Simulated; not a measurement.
**TlSiF6: further runs on a relaxed guess**

This session takes a relaxed cell of TlSiF6 and sets out to compute bands, density of states and charges, repeat the electronic structure at other levels of theory and measure the bulk modulus from energies at several volumes.

Computed with an electronic-structure code (DFT PBE, scalar-relativistic, plane waves, PAW, unless a step names another level, unless a step's input says otherwise).

2 further runs of the same task are left out: 1 that didn't finish, 1 set aside as unsound or not needed. Runs told in other sessions of the task aren't counted.

## Step 1: Starting point

Symmetry: I4/m, No. 87, tetragonal system. Conventional cell: a = 5.662 Å, b = 5.662 Å, c = 8.278 Å, α = 90.00°, β = 90.00°, γ = 90.00°. Around Tl (site symmetry 4/m) lie 6 F at 2.42 to 2.43 Å. Si (site symmetry 4/m) is surrounded by 6 F at 1.72 Å. Around F (site symmetry m) lie 1 Si at 1.72 Å and 4 F at 2.43 Å and 1 Tl at 2.43 Å. F (site symmetry 4) is surrounded by 1 Si at 1.72 Å and 1 Tl at 2.42 Å.

As a file:

```cif
data_structure
_symmetry_space_group_name_H-M 'P 1'
_symmetry_Int_Tables_number 1
_cell_length_a 5.7585
_cell_length_b 5.7585
_cell_length_c 5.7585
_cell_angle_alpha 121.106
_cell_angle_beta 121.106
_cell_angle_gamma 88.095
_cell_volume 132.69
loop_
_atom_site_label
_atom_site_type_symbol
_atom_site_fract_x
_atom_site_fract_y
_atom_site_fract_z
_atom_site_occupancy
Tl1 Tl 0.00000 0.00000 0.00000 1
Si1 Si 0.50000 0.50000 0.00000 1
F1 F 0.22911 0.36336 0.59246 1
F2 F 0.63664 0.22911 0.86575 1
F3 F 0.70721 0.70721 0.00000 1
F4 F 0.77089 0.63664 0.40754 1
F5 F 0.36336 0.77089 0.13425 1
F6 F 0.29279 0.29279 0.00000 1
```

The cell was relaxed beforehand at this level, from a generated guess; it needn't be the stable form of this composition. At a tolerance of 0.05 Å it has space group I4/m (No. 87); it has 16.59 Å³/atom, an uncorrected energy of -2.55 eV/atom over the elements.

## Step 2: Electronic structure at the relaxed geometry

File input.yaml:

```yaml
crystal:
  lattice:
    - [-2.8309827157, 2.8309827157, 4.1390006453]
    - [2.8309827157, -2.8309827157, 4.1390006453]
    - [2.8309827157, 2.8309827157, -4.1390006453]
  atoms:
    - { symbol: Tl, position: [0.0, 0.0, 0.0] }
    - { symbol: Si, position: [0.5, 0.5, 0.0] }
    - { symbol: F, position: [0.2291068261, 0.3633581423, 0.5924649683] }
    - { symbol: F, position: [0.6366418577, 0.2291068261, 0.8657486838] }
    - { symbol: F, position: [0.7072089142, 0.7072089142, 0.0] }
    - { symbol: F, position: [0.7708931739, 0.6366418577, 0.4075350317] }
    - { symbol: F, position: [0.3633581423, 0.7708931739, 0.1342513162] }
    - { symbol: F, position: [0.2927910858, 0.2927910858, 0.0] }
basis:
  ecutwfc: 420
kpoints:
  mp_grid: { grid: [10, 10, 10] }
  band_path:
    path:
      - [[0.0, 0.0, 0.0], [0.0, 0.0, 0.5], [0.25, 0.25, 0.25], [0.0, 0.5, 0.0], [0.0, 0.0, 0.0], [0.5, 0.5, -0.5], [0.36695626, 0.63304374, -0.36695626]]
      - [[-0.36695626, 0.36695626, 0.36695626], [0.0, 0.0, 0.0]]
      - [[0.0, 0.0, 0.5], [-0.23391251, 0.23391251, 0.5]]
      - [[0.5, 0.5, -0.23391251], [0.5, 0.5, -0.5]]
    npoints: 14
hamiltonian:
  xc: pbe
scf:
  occupations: { method: gaussian, width: 0.1 }
  n_extra_bands: 20
output:
  forces: true
  stress: true
  eigenvalues: true
  populations: true
  dos: { projected: true, de: 0.02, nscf_kmesh: { grid: [12, 12, 12] } }
  bader: true
  write_density: true
  write_potential: true
  elf: true
  volumetric_format: npy
```

Command:

```
dft run input.yaml --threads 1 --pin off --max-ram 2560MiB --backend cpu --events-out ev --progress --plain --runs-dir out
```

Output:

```text
Warning: RAYON_NUM_THREADS=1 ignored (pool sized by the plan → 1); use --threads N
scf.n_extra_bands = 20 over 30 filled bands (N_el = 59.0): the run solves 50 bands
Engine: dft, x86_64-unknown-linux-gnu
Pseudopotentials: kind: paw
Pseudopotential: Tl, paw, valence charge 13, recommended cutoff 420 eV (normal), Tl.paw
Pseudopotential: Si, paw, valence charge 4, recommended cutoff 420 eV (normal), Si.paw
Pseudopotential: F, paw, valence charge 7, recommended cutoff 420 eV (normal), F.paw
Functional definition: PBE
  parameter kappa = 0.804
  parameter beta = 0.06672455060314922
  exchange = pbe_x(kappa = kappa, mu = beta*pi^2/3)
  correlation = pbe_c(beta = beta)
Crystal: 8 atoms, lattice volume = 132.687 Å³
Basis set: ecut = 420 eV, 2653 PW (Γ), exchange–correlation on 80×80×80 points (8 copies of the dense FFT grid, shifted against one another)
Bands: 50, of which v1, the nominal top of the filled ones, is band 30 counted from 1 (29 counted from 0)
Symmetry: 8 space group operations
Space group: I4/m (ITA 87), of the structure as read, at distance tolerance 5.1e-5 Å
k-points: 144 of 1000
Non-local potential: Tl, projectors of the file, l = 0: 2, l = 1: 2, l = 2: 2, l = 3: 1
Non-local potential: Si, projectors of the file, l = 0: 2, l = 1: 2, l = 2: 2
Non-local potential: F, projectors of the file, l = 0: 2, l = 1: 2, l = 2: 1
PAW form: soft (Blöchl's): semilocal exchange-correlation on the pseudo side does not see the compensation charge
PAW one-centre angular grid: Tl, 590 points (default); XC on 64 Gauss nodes
PAW one-centre angular grid: Si, 110 points (default); XC on 64 Gauss nodes
PAW one-centre angular grid: F, 110 points (default); XC on 64 Gauss nodes
Initial density: superposition of atomic densities (neutral atoms: chi_scale 0, normalization atom), corrected by the library's trained network
Initial wavefunctions: pseudopotential atomic-orbital guess
Functional: x = pbe(κ = 0.804, μ = 0.2195149727645171), c = pbe(β = 0.06672455060314922)
SCF iter   1: F=—  HF=-16933.933105 eV  |F-HF|=—  |Δ(HF+E_count)|=         —  Δρ=4.63e-3  dr2=1.48e-2  ethr=1.77e-3  ⟨swp⟩=5.4  Hψ=32279  notcnv=0  defer=1231
preconditioner: auto → LDOS  [metal: Δε(μ)=0.004 eV  Ē_g=21.325 eV  σ=0.100 eV  W_gap=0.02  n_scr=26 (ndim 8)  ℏωp=24.8 eV  f_vac=0.285  D(μ)=5.08/eV (n_scr^D=50)  β→1.0]
SCF iter   2: F=—  HF=-16933.933415 eV  |F-HF|=—  |Δ(HF+E_count)|=   3.10e-4  Δρ=1.83e-3  dr2=6.33e-3  ethr=2.51e-5  ⟨swp⟩=2.0  Hψ=13513  notcnv=0  defer=1378
SCF iter   3: F=—  HF=-16933.932394 eV  |F-HF|=—  |Δ(HF+E_count)|=   1.02e-3  Δρ=1.67e-3  dr2=4.23e-3  ethr=1.07e-5  ⟨swp⟩=2.2  Hψ=8072  notcnv=0  defer=1378
SCF iter   4: F=—  HF=-16933.931969 eV  |F-HF|=—  |Δ(HF+E_count)|=   4.25e-4  Δρ=9.02e-4  dr2=2.08e-3  ethr=7.17e-6  ⟨swp⟩=2.0  Hψ=8714  notcnv=0  defer=1378
SCF iter   5: F=—  HF=-16933.931222 eV  |F-HF|=—  |Δ(HF+E_count)|=   7.47e-4  Δρ=2.90e-4  dr2=7.92e-5  ethr=3.52e-6  ⟨swp⟩=2.1  Hψ=8337  notcnv=0  defer=1378
SCF iter   6: F=—  HF=-16933.931235 eV  |F-HF|=—  |Δ(HF+E_count)|=   1.36e-5  Δρ=7.61e-5  dr2=4.50e-6  ethr=1.34e-7  ⟨swp⟩=2.7  Hψ=8880  notcnv=0  defer=1378
SCF iter   7: F=—  HF=-16933.931236 eV  |F-HF|=—  |Δ(HF+E_count)|=   3.20e-7  Δρ=1.97e-5  dr2=2.20e-7  ethr=7.62e-9  ⟨swp⟩=2.0  Hψ=9020  notcnv=0  defer=1378
SCF iter   8: F=-16933.931236 eV  HF=-16933.931236 eV  |F-HF|=7.95e-9  |Δ(HF+E_count)|=   7.37e-8  Δρ=4.48e-6  dr2=1.37e-8  ethr=1.69e-10  ⟨swp⟩=17.6  Hψ=59531  notcnv=0
SCF 1 converged in 8 iterations: F = -16933.931236 eV  dr2 = 1.37e-8
NSCF: frozen V_eff on 130 k-points
NSCF: frozen V_eff on 242 k-points
SCF converged after 8 iterations
Free energy (F): -16933.931236 eV
Harris-Foulkes:  -16933.931236 eV  (|F-HF|=7.95e-9)
Internal energy: -16933.905637 eV  (E = F + TS)
E sigma→0 (E₀):  -16933.918436 eV
Entropy (-TS):   -0.025599 eV (-3.200 meV/atom)
Fermi energy:    1.524999 eV
--- Per-component energies (eV) ---
  E_band       = -420.068097
  E_kinetic    = 1623.832465
  E_local      = -5673.150280  (includes V_loc(G=0)·N_el)
  E_nonlocal   = 781.004218
  E_hartree    = 2164.231339
  E_xc         = -761.145663
  E_vxc        = -798.404630  (∫ρ·V_xc dr)
  E_paw        = -11886.907079  (= ΣΔE_a)
  E_vpaw       = -681.820335  (= ΣTr[D̂ρ^β])
  E_aug_tail   = 0.012310  (compensation charges beyond the density's cutoff)
  E_ewald      = -3181.782947
  E_smearing   = -0.025599  (= −TS)
  E_closure    = 0.000000  (closes the sum)
  Σ components = -16933.931236   (vs F -16933.931236, Δ=0.00e0)
--- Forces (eV/Å), atoms counted from 1 ---
  atom   1  Tl    -0.00000000     0.00000000     0.00000000
  atom   2  Si     0.00000000    -0.00000000     0.00000000
  atom   3  F      0.00048606     0.00032342    -0.00000000
  atom   4  F      0.00032342    -0.00048606     0.00000000
  atom   5  F     -0.00000000     0.00000000     0.00125624
  atom   6  F     -0.00048606    -0.00032342     0.00000000
  atom   7  F     -0.00032342     0.00048606    -0.00000000
  atom   8  F      0.00000000     0.00000000    -0.00125624
  max |Σ_I F_I| component: 8.67e-19 eV/Å
--- Stress (GPa, compression-positive) ---
       -0.013794       0.000001       0.000000
       -0.000001      -0.013794      -0.000000
        0.000000      -0.000000       0.004007
  P = ⅓ Tr σ = -0.0079 GPa (-0.079 kbar)
--- Band table (eV; the first three rows and the last of 144) ---
  k-point 0: bands = ["-22.1195", "-20.9524", "-20.9524", "-20.9048", "-20.5370", "-20.4826", "-8.2042", "-8.2035", "-8.0818", "-8.0743", "-8.0743", "-7.2405", "-4.6489", "-4.5477", "-4.5477", "-2.9033", "-2.7511", "-2.7511", "-2.2741", "-2.2396", "-1.3109", "-1.3109", "-1.2965", "-1.2729", "-1.2499", "-1.1238", "-1.1238", "-0.3914", "-0.3914", "0.7297", "8.8794", "8.9471", "8.9471", "9.2406", "11.5842", "11.8968", "13.3284", "13.3284", "14.2924", "15.1337", "15.1337", "15.2997", "15.6822", "16.5264", "17.9988", "17.9988", "18.4929", "18.6342", "18.6342", "19.3131"]
  k-point 1: bands = ["-22.1127", "-20.9620", "-20.9567", "-20.9053", "-20.5327", "-20.4811", "-8.2273", "-8.2034", "-8.0804", "-8.0746", "-8.0731", "-7.1786", "-4.6378", "-4.5496", "-4.5303", "-2.8745", "-2.7593", "-2.7414", "-2.4491", "-2.2428", "-1.4831", "-1.3409", "-1.3002", "-1.2430", "-1.1590", "-1.1343", "-1.0262", "-0.4128", "-0.3928", "0.8399", "8.4744", "8.8617", "8.9224", "9.8738", "11.5861", "11.7616", "13.4176", "13.5992", "14.2719", "14.6675", "15.1763", "15.3074", "16.0275", "16.7419", "17.8437", "17.9618", "18.0021", "18.4472", "19.2198", "19.5471"]
  k-point 2: bands = ["-22.0957", "-20.9818", "-20.9676", "-20.9068", "-20.5253", "-20.4783", "-8.3048", "-8.2033", "-8.0755", "-8.0753", "-8.0701", "-6.9746", "-4.6089", "-4.5485", "-4.4905", "-2.9545", "-2.7799", "-2.7406", "-2.7105", "-2.2304", "-1.5998", "-1.4395", "-1.3202", "-1.2263", "-1.1932", "-1.1608", "-0.7792", "-0.4639", "-0.3968", "1.0838", "8.1198", "8.8168", "8.8665", "10.6969", "11.5036", "11.5214", "13.6824", "14.0702", "14.2122", "14.3625", "15.2572", "15.3517", "16.2755", "16.9618", "17.5161", "17.5321", "18.0165", "18.3850", "19.7659", "19.9845"]
  k-point 143: bands = ["-22.0804", "-20.9554", "-20.9554", "-20.9166", "-20.5363", "-20.5247", "-8.5591", "-8.2032", "-8.0829", "-8.0625", "-8.0625", "-5.9905", "-4.4884", "-4.4884", "-4.4488", "-4.1705", "-2.9194", "-2.5528", "-2.5528", "-2.2721", "-1.8135", "-1.5502", "-1.5502", "-1.2609", "-1.1139", "-1.1139", "-0.8502", "-0.5078", "-0.5078", "1.7484", "8.1377", "8.8164", "8.8164", "10.3660", "11.5121", "13.2652", "14.2832", "14.6041", "14.6041", "15.0590", "15.2377", "15.8461", "15.8461", "16.0679", "16.0679", "17.9732", "18.1264", "18.3559", "18.3559", "18.8860"]
--- Löwdin populations: 8 sites ---
  site symbol       q [e]
     0     Tl     11.9710
     1     Si      2.0958
     2      F      7.4322
     3      F      7.4322
     4      F      7.4432
     5      F      7.4322
     6      F      7.4322
     7      F      7.4432
  spilling = 0.005387 (of n_electrons = 59.000000)
--- Bader charges: 8 sites ---
  site symbol  charge [e]  shift [e]
     0     Tl      1.4807     0.0005
     1     Si      3.3339     0.0090
     2      F     -0.7981     0.0016
     3      F     -0.7981     0.0016
     4      F     -0.8112     0.0016
     5      F     -0.7981     0.0016
     6      F     -0.7981     0.0016
     7      F     -0.8112     0.0016
  estimated error of the sums over rays = 4.0e-4 e
```

Wall time 7.2 min (1 thread of Intel Xeon at 2.50GHz (Skylake/Cascade Lake), shared host); peak memory 1.2 GiB.

Per atom:

```csv
atom,Löwdin electrons,Bader charge (e),Bader volume (Å³)
Tl1,11.97,+1.48,22.3
Si2,2.10,+3.33,2.5
F3,7.43,-0.80,15.5
F4,7.43,-0.80,15.5
F5,7.44,-0.81,16.0
F6,7.43,-0.80,15.5
F7,7.43,-0.80,15.5
F8,7.44,-0.81,16.0
```

The Löwdin counts miss 0.32 of the 59 electrons, which the atomic orbitals do not span, so they are no charges.

bands.tsv at the labelled points (eV, zero at the Fermi level; the bands nearest the Fermi level):

```
point  band 26  band 27  band 28  band 29  band 30  band 31  band 32  band 33
    Γ    -2.65    -2.65    -1.92    -1.92    -0.80     7.35     7.42     7.42
    X    -2.69    -2.08    -1.94    -1.93     0.05     6.70     7.18     7.25
    P    -2.75    -2.02    -2.02    -1.94     0.08     6.78     6.91     6.91
    N    -2.62    -2.22    -2.04    -2.01     0.02     5.68     7.55     7.74
    Γ    -2.65    -2.65    -1.92    -1.92    -0.80     7.35     7.42     7.42
    M    -2.64    -2.38    -2.03    -2.03     0.22     6.61     7.29     7.29
    S    -2.66    -2.26    -2.04    -2.02     0.21     6.58     6.75     7.42
   S0    -2.66    -2.26    -2.04    -2.02     0.21     6.58     6.75     7.42
    Γ    -2.65    -2.65    -1.92    -1.92    -0.80     7.35     7.42     7.42
    X    -2.69    -2.08    -1.94    -1.93     0.05     6.70     7.18     7.25
    R    -2.74    -2.13    -2.06    -1.99     0.17     6.83     6.87     6.94
    G    -2.74    -2.13    -2.06    -1.99     0.17     6.83     6.87     6.94
    M    -2.64    -2.38    -2.03    -2.03     0.22     6.61     7.29     7.29
```

Counts of states by energy window (eV from the Fermi level), total and by projection:

```csv
from,to,total,Tl 6s,F 2p
-8,-7,0.99,0.02,0.58
-7,-6,2.58,0.34,1.92
-6,-5,3.93,0.06,3.14
-5,-4,8.47,0.07,7.97
-4,-3,4.10,0.11,3.73
-3,-2,12.67,0.03,12.46
-2,-1,2.25,0.00,2.24
-1,0,0.97,0.57,0.32
0,1,1.03,0.63,0.34
1,2,0.00,0.00,0.00
2,3,0.00,0.00,0.00
3,4,0.00,0.00,0.00
4,5,0.00,0.00,0.00
5,6,0.30,0.00,0.02
```

A further 23 or so states lie below the table's range.

The maps below are laid out on this run's own conventional cell (a, b, c = 5.662, 5.662, 8.278 Å).

Density in a lattice plane of the grid's cell (edges 5.66 and 5.66 Å, at 0.000 of the third edge), which holds Tl and Si and F.

Ten even steps from '0' (0.02 e/Å³) to '9' (12.30 e/Å³):
```
542100000000000000000124
221000000000000000000012
000000000000002331000000
000000000000025873100000
000001100000026984100000
000125531000013442000000
000159952000001110000000
000148841000000000000000
000013310000000000000000
000000000000000000000000
000000000000000001331000
000000000000000014884100
000000001110000025995100
000000024431000013552100
000000148962000000110000
000000137852000000000000
000000013320000000000000
221000000000000000000012
542100000000000000000124
763100000000000000000136
```
Columns run along the first of these edges and rows up along the second, over one cell in 24 and 20 even steps from the bottom left corner. Atoms in the plane (fractional): Tl at (0.00, 0.00), Si at (0.50, 0.50), F at (0.36, 0.23), F at (0.23, 0.64), F at (0.64, 0.77), F at (0.77, 0.36).

ELF in the same plane.

Values, 12 rows by 12 columns:
```
0.10 0.28 0.31 0.10 0.01 0.02 0.31 0.67 0.60 0.16 0.26 0.28
0.37 0.26 0.13 0.22 0.12 0.05 0.69 0.81 0.75 0.69 0.13 0.31
0.10 0.16 0.69 0.80 0.57 0.07 0.65 0.65 0.58 0.81 0.22 0.10
0.05 0.60 0.75 0.58 0.77 0.27 0.47 0.79 0.77 0.57 0.12 0.01
0.04 0.67 0.81 0.65 0.79 0.42 0.14 0.42 0.27 0.07 0.05 0.02
0.01 0.31 0.69 0.65 0.47 0.14 0.41 0.14 0.47 0.65 0.69 0.31
0.04 0.02 0.05 0.07 0.27 0.42 0.14 0.42 0.79 0.65 0.81 0.67
0.05 0.01 0.12 0.57 0.77 0.79 0.47 0.27 0.77 0.58 0.75 0.60
0.10 0.10 0.22 0.81 0.58 0.65 0.65 0.07 0.57 0.80 0.69 0.16
0.37 0.31 0.13 0.69 0.75 0.81 0.69 0.05 0.12 0.22 0.13 0.26
0.10 0.28 0.26 0.16 0.60 0.67 0.31 0.02 0.01 0.10 0.31 0.28
0.16 0.10 0.37 0.10 0.05 0.04 0.01 0.04 0.05 0.10 0.37 0.10
```
Columns run along the first of these edges and rows up along the second, over one cell in 12 and 12 even steps from the bottom left corner. Atoms in the plane (fractional): Tl at (0.00, 0.00), Si at (0.50, 0.50), F at (0.36, 0.23), F at (0.23, 0.64), F at (0.64, 0.77), F at (0.77, 0.36).

Both are smooth fields of the valence electrons: close to the nuclei they are not physical.

Maxima of ELF outside the ion cores: 0.84 in the shell around F, 0.6 Å from F; 0.79 on the F–Si line, 0.7 Å from F.

(Continued in part 2 of 4.)
